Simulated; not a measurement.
# AlIn5Sb6: further runs on a relaxed guess, part 2 of 3

The task, for AlIn5Sb6: compute bands, density of states and charges, tighten the relaxation and test it by its phonons.

DFT PBE, scalar-relativistic, plane waves, PAW. Earlier steps stand in the parts before.

## (3) A stricter relaxation, on the response runs' mesh and smearing

input.yaml reads:

```yaml
crystal:
  lattice:
    - [4.6398508, 0.0, 0.0]
    - [0.0, 4.6398508, 0.0]
    - [0.0, 0.0, 19.7088151]
  atoms:
    - { symbol: Al, position: [0.0, 0.0, 0.0] }
    - { symbol: In, position: [0.0, 0.0, 0.670185] }
    - { symbol: In, position: [0.5, 0.5, 0.840214] }
    - { symbol: In, position: [0.5, 0.5, 0.159786] }
    - { symbol: In, position: [0.0, 0.0, 0.329815] }
    - { symbol: In, position: [0.5, 0.5, 0.5] }
    - { symbol: Sb, position: [0.5, 0.0, 0.925909] }
    - { symbol: Sb, position: [0.0, 0.5, 0.074091] }
    - { symbol: Sb, position: [0.5, 0.0, 0.244755] }
    - { symbol: Sb, position: [0.0, 0.5, 0.4149] }
    - { symbol: Sb, position: [0.5, 0.0, 0.5851] }
    - { symbol: Sb, position: [0.0, 0.5, 0.755245] }
basis:
  ecutwfc: 420
kpoints:
  mp_grid: { grid: [8, 8, 2] }
hamiltonian:
  xc: pbe
scf:
  occupations: { method: fermi_dirac, width: 0.15 }
output:
  forces: true
  stress: true
  eigenvalues: true
relax:
  adjacent_minimum: "off"
  f_tol: 0.001
  max_steps: 60
  cell: { stress_tol: 0.01 }
```

The run is started by

```bash
> dft run input.yaml --threads 4 --pin off --max-ram 8192MiB --backend cpu --events-out ev --progress --plain --runs-dir out
```

Standard output:

```text
Warning: RAYON_NUM_THREADS=4 ignored (pool sized by the plan → 4); use --threads N
band count auto-derived: 98 (N_el = 158.0; filled up to band 79; 95 by the electrons, moments and atoms)
Engine: dft, x86_64-unknown-linux-gnu
Pseudopotentials: kind: paw
Pseudopotential: Al, paw, valence charge 3, recommended cutoff 420 eV (normal), Al.paw
Pseudopotential: In, paw, valence charge 13, recommended cutoff 420 eV (normal), In.paw
Pseudopotential: Sb, paw, valence charge 15, recommended cutoff 420 eV (normal), Sb.paw
Functional definition: PBE
  parameter kappa = 0.804
  parameter beta = 0.06672455060314922
  exchange = pbe_x(kappa = kappa, mu = beta*pi^2/3)
  correlation = pbe_c(beta = beta)
Crystal: 12 atoms, lattice volume = 424.296 Å³
Basis set: ecut = 420 eV, 8297 PW (Γ), exchange–correlation on 64×64×270 points (8 copies of the dense FFT grid, shifted against one another)
Bands: 98, of which v1, the nominal top of the filled ones, is band 79 counted from 1 (78 counted from 0)
Symmetry: 8 space group operations
Space group: P-4m2 (ITA 115), of the structure as read, at distance tolerance 7.5e-5 Å
k-points: 30 of 128
Non-local potential: Al, projectors of the file, l = 0: 2, l = 1: 2, l = 2: 1
Non-local potential: In, projectors of the file, l = 0: 2, l = 1: 2, l = 2: 2, l = 3: 2
Non-local potential: Sb, projectors of the file, l = 0: 2, l = 1: 2, l = 2: 2, l = 3: 2
PAW form: soft (Blöchl's): semilocal exchange-correlation on the pseudo side does not see the compensation charge
PAW one-centre angular grid: Al, 110 points (default); XC on 64 Gauss nodes
PAW one-centre angular grid: In, 590 points (default); XC on 64 Gauss nodes
PAW one-centre angular grid: Sb, 590 points (default); XC on 64 Gauss nodes
Initial density: superposition of atomic densities (neutral atoms: chi_scale 0, normalization atom), corrected by the library's trained network
Initial wavefunctions: pseudopotential atomic-orbital guess
Functional: x = pbe(κ = 0.804, μ = 0.2195149727645171), c = pbe(β = 0.06672455060314922)
SCF iter   1: F=—  HF=-67435.218017 eV  |F-HF|=—  |Δ(HF+E_count)|=         —  Δρ=1.75e-3  dr2=3.22e-2  ethr=1.77e-3  ⟨swp⟩=6.9  Hψ=11583  notcnv=0
preconditioner: auto → LDOS  [insulator: Δε(μ)=0.447 eV  Ē_g=12.805 eV  σ=0.150 eV  W_gap=0.63  n_scr=94 (ndim 8)  ℏωp=17.8 eV  f_vac=0.110  D(μ)=0.45/eV (n_scr^D=2)  ε∞_Penn≈2.9  β→1.0]
SCF iter   2: F=—  HF=-67435.213415 eV  |F-HF|=—  |Δ(HF+E_count)|=   4.60e-3  Δρ=1.82e-3  dr2=4.15e-2  ethr=2.04e-5  ⟨swp⟩=2.0  Hψ=4919  notcnv=1  defer=1
SCF iter   3: F=—  HF=-67435.203098 eV  |F-HF|=—  |Δ(HF+E_count)|=   1.03e-2  Δρ=5.20e-4  dr2=1.57e-2  ethr=2.04e-5  ⟨swp⟩=2.0  Hψ=4418  notcnv=0  defer=2
SCF iter   4: F=—  HF=-67435.201574 eV  |F-HF|=—  |Δ(HF+E_count)|=   1.52e-3  Δρ=2.60e-4  dr2=1.32e-3  ethr=9.95e-6  ⟨swp⟩=1.6  Hψ=2983  notcnv=0  defer=2
SCF iter   5: F=—  HF=-67435.201344 eV  |F-HF|=—  |Δ(HF+E_count)|=   2.30e-4  Δρ=6.79e-5  dr2=7.68e-5  ethr=8.34e-7  ⟨swp⟩=2.6  Hψ=4606  notcnv=0
SCF iter   6: F=—  HF=-67435.201478 eV  |F-HF|=—  |Δ(HF+E_count)|=   1.34e-4  Δρ=2.81e-5  dr2=1.61e-5  ethr=4.86e-8  ⟨swp⟩=2.0  Hψ=4948  notcnv=0
SCF iter   7: F=—  HF=-67435.201475 eV  |F-HF|=—  |Δ(HF+E_count)|=   3.08e-6  Δρ=7.44e-6  dr2=3.97e-7  ethr=1.02e-8  ⟨swp⟩=2.0  Hψ=4912  notcnv=0
SCF iter   8: F=-67435.201475 eV  HF=-67435.201475 eV  |F-HF|=4.06e-9  |Δ(HF+E_count)|=   1.18e-8  Δρ=2.25e-6  dr2=7.95e-8  ethr=6.33e-11  ⟨swp⟩=9.8  Hψ=13401  notcnv=0
SCF 1 converged in 8 iterations: F = -67435.201475 eV  dr2 = 7.95e-8
relax step   1: F+E_penalty+E_count = -67435.20147454 eV  Δ(F+E_penalty+E_count) = +0.000e0 eV  max|allowed force component| = 1.407e-3 eV/Å  Δτ_max = 0.0000 Å  P = +0.027 GPa  Ω = 424.296 Å³  (8 SCF iters, dr2 threshold 1.00e-7 eV, accepted)
Crystal: 12 atoms, lattice volume = 424.801 Å³
Initial density: handed on by an earlier stage of this run
Initial wavefunctions: those handed on with the density
iter 1 solved again at ethr=1.42e-8 eV; its pass at ethr=3.10e-3 eV (dr2=2.25e-5 eV) is discarded
SCF iter   1: F=—  HF=-67435.201259 eV  |F-HF|=—  |Δ(HF+E_count)|=         —  Δρ=5.67e-5  dr2=1.01e-5  ethr=1.42e-8  ⟨swp⟩=3.0  Hψ=13238  notcnv=0
preconditioner: auto → LDOS  [insulator: Δε(μ)=0.464 eV  Ē_g=12.783 eV  σ=0.150 eV  W_gap=0.65  n_scr=94 (ndim 8)  ℏωp=17.8 eV  f_vac=0.099  D(μ)=0.44/eV (n_scr^D=2)  ε∞_Penn≈2.9  β→1.0]
SCF iter   2: F=—  HF=-67435.201391 eV  |F-HF|=—  |Δ(HF+E_count)|=   1.32e-4  Δρ=1.94e-5  dr2=4.37e-6  ethr=6.39e-9  ⟨swp⟩=2.0  Hψ=4437  notcnv=0
SCF iter   3: F=—  HF=-67435.201391 eV  |F-HF|=—  |Δ(HF+E_count)|=   4.84e-8  Δρ=1.29e-5  dr2=6.14e-6  ethr=2.77e-9  ⟨swp⟩=2.0  Hψ=5034  notcnv=0
SCF iter   4: F=—  HF=-67435.201390 eV  |F-HF|=—  |Δ(HF+E_count)|=   9.44e-7  Δρ=6.70e-6  dr2=4.25e-7  ethr=2.77e-9  ⟨swp⟩=1.9  Hψ=3150  notcnv=0
SCF iter   5: F=—  HF=-67435.201390 eV  |F-HF|=—  |Δ(HF+E_count)|=   1.26e-7  Δρ=1.62e-6  dr2=2.76e-8  ethr=2.69e-10  ⟨swp⟩=2.0  Hψ=4385  notcnv=0
SCF iter   6: F=—  HF=-67435.201390 eV  |F-HF|=—  |Δ(HF+E_count)|=   4.70e-9  Δρ=4.24e-7  dr2=3.69e-9  ethr=1.75e-11  ⟨swp⟩=2.0  Hψ=4419  notcnv=0
SCF iter   7: F=-67435.201390 eV  HF=-67435.201390 eV  |F-HF|=7.28e-11  |Δ(HF+E_count)|=  4.37e-10  Δρ=8.96e-8  dr2=1.38e-10  ethr=1.14e-12  ⟨swp⟩=4.7  Hψ=8976  notcnv=0
SCF 2 converged in 7 iterations: F = -67435.201390 eV  dr2 = 1.38e-10
relax step   2: F+E_penalty+E_count = -67435.20138974 eV  Δ(F+E_penalty+E_count) = +8.480e-5 eV  max|allowed force component| = 2.773e-3 eV/Å  Δτ_max = 0.0013 Å  P = -0.019 GPa  Ω = 424.801 Å³  energy of the carried Pulay correction = -9.519e-5 eV  (7 SCF iters, dr2 threshold 1.80e-9 eV, accepted)
Crystal: 12 atoms, lattice volume = 424.607 Å³
iter 1 solved again at ethr=3.80e-9 eV; its pass at ethr=3.10e-3 eV (dr2=6.00e-6 eV) is discarded
SCF iter   1: F=—  HF=-67435.201436 eV  |F-HF|=—  |Δ(HF+E_count)|=         —  Δρ=4.24e-5  dr2=4.35e-6  ethr=3.80e-9  ⟨swp⟩=3.0  Hψ=13269  notcnv=0
preconditioner: auto → LDOS  [insulator: Δε(μ)=0.465 eV  Ē_g=12.784 eV  σ=0.150 eV  W_gap=0.65  n_scr=94 (ndim 8)  ℏωp=17.8 eV  f_vac=0.099  D(μ)=0.43/eV (n_scr^D=2)  ε∞_Penn≈2.9  β→1.0]
SCF iter   2: F=—  HF=-67435.201442 eV  |F-HF|=—  |Δ(HF+E_count)|=   5.55e-6  Δρ=1.39e-5  dr2=1.36e-6  ethr=2.75e-9  ⟨swp⟩=2.0  Hψ=4413  notcnv=0
SCF iter   3: F=—  HF=-67435.201442 eV  |F-HF|=—  |Δ(HF+E_count)|=   2.27e-7  Δρ=7.21e-6  dr2=1.40e-6  ethr=8.64e-10  ⟨swp⟩=2.0  Hψ=4447  notcnv=0
SCF iter   4: F=—  HF=-67435.201441 eV  |F-HF|=—  |Δ(HF+E_count)|=   1.56e-7  Δρ=4.76e-6  dr2=1.57e-7  ethr=8.64e-10  ⟨swp⟩=1.4  Hψ=2959  notcnv=0
SCF iter   5: F=—  HF=-67435.201441 eV  |F-HF|=—  |Δ(HF+E_count)|=   5.22e-8  Δρ=1.57e-6  dr2=1.55e-8  ethr=9.94e-11  ⟨swp⟩=2.0  Hψ=4242  notcnv=0
SCF iter   6: F=—  HF=-67435.201441 eV  |F-HF|=—  |Δ(HF+E_count)|=   5.09e-9  Δρ=3.27e-7  dr2=1.79e-9  ethr=9.83e-12  ⟨swp⟩=2.0  Hψ=4408  notcnv=0
SCF iter   7: F=-67435.201441 eV  HF=-67435.201441 eV  |F-HF|=1.46e-11  |Δ(HF+E_count)|=  3.78e-10  Δρ=6.76e-8  dr2=3.02e-11  ethr=1.00e-12  ⟨swp⟩=4.4  Hψ=8635  notcnv=0
SCF 3 converged in 7 iterations: F = -67435.201441 eV  dr2 = 3.02e-11
relax step   3: F+E_penalty+E_count = -67435.20144129 eV  Δ(F+E_penalty+E_count) = -5.155e-5 eV  max|allowed force component| = 1.476e-3 eV/Å  Δτ_max = 0.0011 Å  P = -0.001 GPa  Ω = 424.607 Å³  energy of the carried Pulay correction = -5.863e-5 eV  (7 SCF iters, dr2 threshold 9.18e-10 eV, accepted)
[... 10 lines left out ...]
relax step   4: F+E_penalty+E_count = -67435.20144692 eV  Δ(F+E_penalty+E_count) = -5.625e-6 eV  max|allowed force component| = 5.458e-4 eV/Å  Δτ_max = 0.0005 Å  P = +0.001 GPa  Ω = 424.580 Å³  energy of the carried Pulay correction = -5.350e-5 eV  (7 SCF iters, dr2 threshold 1.36e-10 eV, accepted)
Initial wavefunctions: pseudopotential atomic-orbital guess (no wavefunctions were taken with the density)
iter 1 solved again at ethr=5.60e-7 eV; its pass at ethr=3.10e-3 eV (dr2=8.85e-4 eV) is discarded
SCF iter   1: F=—  HF=-67435.201369 eV  |F-HF|=—  |Δ(HF+E_count)|=         —  Δρ=1.42e-6  dr2=4.34e-9  ethr=5.60e-7  ⟨swp⟩=3.1  Hψ=18940  notcnv=0
eigensolver tolerance schedule: the retry pair's looser diagonalisation over-reported the residual by 203959.93 of it (diagonalisation noise at an unbounded share of the residual, at the tolerance the schedule requests for it); recorded, not acted on — ethr = c·dr2/N_el stays at c = 1.0e-1
SCF iter   2: F=—  HF=-67435.201506 eV  |F-HF|=—  |Δ(HF+E_count)|=   1.36e-4  Δρ=1.40e-6  dr2=2.11e-8  ethr=2.75e-12  ⟨swp⟩=4.1  Hψ=8332  notcnv=0
SCF iter   3: F=—  HF=-67435.201506 eV  |F-HF|=—  |Δ(HF+E_count)|=   4.02e-9  Δρ=6.02e-7  dr2=3.38e-9  ethr=2.75e-12  ⟨swp⟩=2.2  Hψ=5446  notcnv=0
SCF iter   4: F=—  HF=-67435.201506 eV  |F-HF|=—  |Δ(HF+E_count)|=  6.40e-10  Δρ=3.54e-7  dr2=7.94e-10  ethr=2.14e-12  ⟨swp⟩=2.0  Hψ=3227  notcnv=0
SCF iter   5: F=—  HF=-67435.201506 eV  |F-HF|=—  |Δ(HF+E_count)|=  3.64e-10  Δρ=1.46e-7  dr2=1.97e-10  ethr=1.00e-12  ⟨swp⟩=1.4  Hψ=2956  notcnv=0
SCF iter   6: F=—  HF=-67435.201506 eV  |F-HF|=—  |Δ(HF+E_count)|=  5.82e-11  Δρ=4.12e-8  dr2=3.69e-11  ethr=1.00e-12  ⟨swp⟩=1.5  Hψ=2982  notcnv=0
SCF iter   7: F=-67435.201506 eV  HF=-67435.201506 eV  |F-HF|=1.46e-11  |Δ(HF+E_count)|=  1.46e-11  Δρ=1.09e-8  dr2=1.37e-12  ethr=1.00e-12  ⟨swp⟩=6.8  Hψ=14116  notcnv=0
SCF 5 converged in 7 iterations: F = -67435.201506 eV  dr2 = 1.37e-12
relax step   5: F+E_penalty+E_count = -67435.20150564 eV  Δ(F+E_penalty+E_count) = -5.872e-5 eV  max|allowed force component| = 5.473e-4 eV/Å  Δτ_max = 0.0000 Å  P = +0.001 GPa  Ω = 424.580 Å³  stress off target by 1.15e-3 GPa  SCF on the basis re-selected at this cell (its energy is not comparable with the rows above)  (7 SCF iters)
basis re-selected at this cell: Δ(F+E_penalty+E_count) = -5.872e-5 eV, ΔP = -0.000 GPa vs the last step (what re-selecting the basis moved, of the pressure what is left beyond the Pulay correction that the steps carried, after the strain that the cell walked since its last selection, with what the two solves' SCF thresholds leave and, on support functions, any second-order correction that the steps lacked; it is no measure of the basis error at this ecutwfc). This SCF's stress stands 1.15e-3 GPa from its target on what of the cell is left free (relax.cell.stress_tol is 1.00e-2 GPa) and its largest allowed force component is 5.47e-4 eV/Å (relax.f_tol is 1.00e-3 eV/Å): within both
SCF converged after 7 iterations
Free energy (F): -67435.201506 eV
Harris-Foulkes:  -67435.201506 eV  (|F-HF|=1.46e-11)
Internal energy: -67435.156662 eV  (E = F + TS)
E sigma→0 (E₀):  -67435.179084 eV
Entropy (-TS):   -0.044843 eV (-3.737 meV/atom)
Fermi energy:    6.697121 eV
--- Per-component energies (eV) ---
  E_band       = -1616.070791
  E_kinetic    = 2474.277254
  E_local      = -18897.294895  (includes V_loc(G=0)·N_el)
  E_nonlocal   = 4022.247563
  E_hartree    = 8190.109488
  E_xc         = -1942.134866
  E_vxc        = -1096.689070  (∫ρ·V_xc dr)
  E_paw        = -48699.980071  (= ΣΔE_a)
  E_vpaw       = -4498.830743  (= ΣTr[D̂ρ^β])
  E_aug_tail   = 0.000118  (compensation charges beyond the density's cutoff)
  E_ewald      = -12582.381253
  E_smearing   = -0.044843  (= −TS)
  E_closure    = -0.000000  (closes the sum)
  Σ components = -67435.201506   (vs F -67435.201506, Δ=0.00e0)
--- Forces (eV/Å), atoms counted from 1 ---
  atom   1  Al    -0.00000000     0.00000000    -0.00000000
  atom   2  In    -0.00000000     0.00000000     0.00007612
  atom   3  In    -0.00000000     0.00000000    -0.00014489
  atom   4  In    -0.00000000     0.00000000     0.00014489
  atom   5  In    -0.00000000     0.00000000    -0.00007612
  atom   6  In    -0.00000000     0.00000000    -0.00000000
  atom   7  Sb     0.00000000    -0.00000000    -0.00054726
  atom   8  Sb     0.00000000    -0.00000000     0.00054726
  atom   9  Sb     0.00000000    -0.00000000    -0.00001619
  atom  10  Sb     0.00000000    -0.00000000    -0.00002344
  atom  11  Sb     0.00000000    -0.00000000     0.00002344
  atom  12  Sb     0.00000000    -0.00000000     0.00001619
  max |Σ_I F_I| component: 2.91e-16 eV/Å
--- Stress (GPa, compression-positive) ---
        0.001155       0.000000      -0.000000
        0.000000       0.001155       0.000000
       -0.000000       0.000000       0.000875
  P = ⅓ Tr σ = 0.0011 GPa (0.011 kbar)
--- Band table (eV; the first three rows and the last of 30) ---
  k-point 0: bands = ["-22.0086", "-22.0086", "-22.0079", "-22.0079", "-22.0076", "-22.0071", "-22.0069", "-22.0069", "-22.0066", "-22.0066", "-22.0061", "-22.0061", "-21.9969", "-21.9968", "-21.9961", "-21.9961", "-21.9958", "-21.9955", "-21.9955", "-21.9948", "-21.9939", "-21.9933", "-21.9923", "-21.9922", "-21.9802", "-21.9802", "-21.9772", "-21.9758", "-21.9740", "-21.9733", "-8.0593", "-8.0478", "-8.0317", "-8.0170", "-8.0061", "-7.9956", "-7.9956", "-7.9888", "-7.9888", "-7.9794", "-7.9794", "-7.9707", "-7.9707", "-7.9646", "-7.9646", "-7.9419", "-7.9385", "-7.9349", "-7.9316", "-7.9315", "-7.9301", "-7.9299", "-7.9282", "-7.9266", "-7.9263", "-3.9082", "-3.6193", "-3.5736", "-2.8043", "-2.7873", "-2.1604", "0.8365", "1.8115", "1.9963", "3.8335", "4.0488", "4.2555", "4.2555", "4.6799", "4.6799", "4.8270", "4.8270", "5.6162", "5.6162", "5.7402", "5.7402", "6.1225", "6.3725", "6.4512", "6.4512", "7.5714", "7.6252", "7.9481", "7.9849", "8.2447", "8.2558", "8.5874", "8.7282", "8.7999", "8.8915", "9.4255", "9.4255", "9.4519", "10.5753", "10.5753", "10.6234", "10.6234", "12.2079"]
  k-point 1: bands = ["-22.0086", "-22.0086", "-22.0079", "-22.0079", "-22.0076", "-22.0071", "-22.0069", "-22.0069", "-22.0066", "-22.0066", "-22.0061", "-22.0061", "-21.9969", "-21.9968", "-21.9961", "-21.9961", "-21.9958", "-21.9955", "-21.9955", "-21.9948", "-21.9939", "-21.9933", "-21.9923", "-21.9922", "-21.9802", "-21.9802", "-21.9772", "-21.9758", "-21.9740", "-21.9733", "-8.0594", "-8.0476", "-8.0321", "-8.0166", "-8.0062", "-7.9956", "-7.9956", "-7.9887", "-7.9887", "-7.9796", "-7.9796", "-7.9706", "-7.9706", "-7.9646", "-7.9646", "-7.9418", "-7.9387", "-7.9346", "-7.9318", "-7.9315", "-7.9301", "-7.9298", "-7.9282", "-7.9266", "-7.9263", "-3.8583", "-3.7950", "-3.2572", "-3.2235", "-2.3636", "-2.3625", "1.0716", "1.2284", "2.7669", "2.9696", "4.2683", "4.2683", "4.5734", "4.5734", "4.9598", "5.0900", "5.0900", "5.1973", "5.2301", "5.2301", "6.1394", "6.1394", "6.2568", "6.2568", "7.2214", "7.4599", "7.6168", "7.6945", "8.0429", "8.0876", "8.2295", "8.2989", "8.9089", "8.9629", "9.1672", "9.2376", "9.7695", "9.7695", "9.7865", "9.7865", "11.5844", "11.5844", "11.6451"]
  k-point 2: bands = ["-22.0086", "-22.0086", "-22.0080", "-22.0079", "-22.0074", "-22.0070", "-22.0069", "-22.0069", "-22.0067", "-22.0066", "-22.0059", "-22.0059", "-21.9969", "-21.9967", "-21.9962", "-21.9961", "-21.9956", "-21.9954", "-21.9954", "-21.9947", "-21.9939", "-21.9933", "-21.9923", "-21.9923", "-21.9803", "-21.9803", "-21.9772", "-21.9759", "-21.9738", "-21.9732", "-8.0569", "-8.0459", "-8.0306", "-8.0161", "-8.0042", "-7.9987", "-7.9944", "-7.9908", "-7.9882", "-7.9816", "-7.9796", "-7.9732", "-7.9715", "-7.9674", "-7.9657", "-7.9401", "-7.9371", "-7.9339", "-7.9320", "-7.9310", "-7.9305", "-7.9296", "-7.9287", "-7.9274", "-7.9272", "-3.8224", "-3.5407", "-3.4949", "-2.7548", "-2.7418", "-2.1568", "0.8668", "1.7065", "1.8831", "3.4174", "3.5737", "3.9951", "4.3302", "4.4250", "4.5596", "4.7511", "4.8962", "4.9674", "5.6354", "5.6622", "5.7282", "5.7612", "6.1019", "6.3996", "7.2933", "7.7173", "8.0175", "8.0815", "8.1355", "8.1585", "8.5443", "8.9301", "9.0549", "9.2138", "9.2912", "9.4627", "9.5137", "9.8733", "10.4876", "10.5426", "10.6354", "10.7757", "11.7317"]
  k-point 29: bands = ["-22.0096", "-22.0095", "-22.0085", "-22.0084", "-22.0073", "-22.0071", "-22.0070", "-22.0069", "-22.0048", "-22.0048", "-22.0037", "-22.0037", "-21.9978", "-21.9958", "-21.9958", "-21.9951", "-21.9946", "-21.9946", "-21.9938", "-21.9938", "-21.9932", "-21.9932", "-21.9926", "-21.9926", "-21.9830", "-21.9789", "-21.9773", "-21.9773", "-21.9720", "-21.9720", "-8.0619", "-8.0619", "-8.0570", "-8.0570", "-8.0113", "-8.0113", "-7.9725", "-7.9725", "-7.9669", "-7.9669", "-7.9655", "-7.9650", "-7.9641", "-7.9612", "-7.9608", "-7.9458", "-7.9457", "-7.9423", "-7.9418", "-7.9397", "-7.9267", "-7.9259", "-7.9251", "-7.9239", "-7.9234", "-2.2595", "-2.2595", "-2.0971", "-2.0971", "-2.0840", "-2.0840", "0.8479", "0.8785", "0.8852", "0.8976", "0.9640", "0.9739", "3.7507", "3.8177", "3.9549", "3.9549", "4.1677", "4.1823", "4.2318", "4.2499", "4.2499", "4.2840", "4.2840", "4.3029", "7.9289", "8.1473", "8.1820", "8.2137", "8.2137", "8.2719", "8.2719", "8.4445", "9.7863", "9.9857", "10.4260", "10.4260", "10.5640", "10.5640", "11.3102", "11.3893", "13.4697", "13.4697", "13.5005"]
--- Relaxed structure (4 steps of the walk, 4 accepted, 1 SCFs on fresh bases) ---
  F+E_penalty+E_count = -67435.20150564 eV   max|allowed force component| = 5.473e-4 eV/Å   (the final SCF, on the basis selected at the relaxed cell)
  cell:  # Å, volume = 424.5797 Å³
    - [4.640893512371045, 0.0, -8.088419712241313e-33]
    - [0.0, 4.640893512371045, 0.0]
    - [-3.435739109536868e-32, 0.0, 19.713151839137797]
  atoms:
    - { symbol: Al, position: [-5.192879494119614e-34, 0.0, 1.1460630761163657e-21] }
    - { symbol: In, position: [-7.689871923640082e-34, 0.0, 0.6702016823929434] }
    - { symbol: In, position: [0.5, 0.5, 0.8402434639263666] }
    - { symbol: In, position: [0.5, 0.5, 0.1597565360736333] }
    - { symbol: In, position: [-5.189636646808548e-34, 0.0, 0.32979831760705675] }
    - { symbol: In, position: [0.5, 0.5, 0.5] }
    - { symbol: Sb, position: [0.5, 0.0, 0.9259346084469613] }
    - { symbol: Sb, position: [4.772390292784781e-34, 0.5, 0.07406539155303865] }
    - { symbol: Sb, position: [0.5, 0.0, 0.24473398042739536] }
    - { symbol: Sb, position: [8.093065939315887e-34, 0.5, 0.41489156023901164] }
    - { symbol: Sb, position: [0.5, 0.0, 0.5851084397609883] }
    - { symbol: Sb, position: [8.09306593931588e-34, 0.5, 0.7552660195726045] }
```

Wall time 2 min (4 threads of Intel Xeon Platinum 8488C (Sapphire Rapids), shared host); peak memory 1.8 GiB.

Step by step:

| step | energy from step 1 (eV/cell) | largest force component (eV/Å) | pressure (GPa) | volume (Å³) |
| --- | --- | --- | --- | --- |
| 1 | 0.0000 | 0.0014 | 0.03 | 424.30 |
| 2 | 0.0001 | 0.0028 | -0.02 | 424.80 |
| 3 | 0.0000 | 0.0015 | 0.00 | 424.61 |
| 4 | 0.0000 | 0.0005 | 0.00 | 424.58 |
| 5 | 0.0000 | 0.0005 | 0.00 | 424.58 |

Step 1 is the start. Step 5 repeats the geometry before it on a plane-wave basis chosen anew for that cell, so its energy need not be comparable with the rows above.

|  | before | after | change |
| --- | --- | --- | --- |
| a (Å) | 4.640 | 4.641 | 0.0 % |
| b (Å) | 4.640 | 4.641 | 0.0 % |
| c (Å) | 19.709 | 19.713 | 0.0 % |
| volume (Å³/atom) | 35.36 | 35.38 | +0.1 % |
| shortest distance (Å) | 2.741 | 2.742 | 0.0 % |
| space group (0.01 Å) | P-4m2 | P-4m2 | same |

The run keeps the 8 symmetry operations of the start, so it could not have lowered the symmetry.

[end of part 2 of 3]
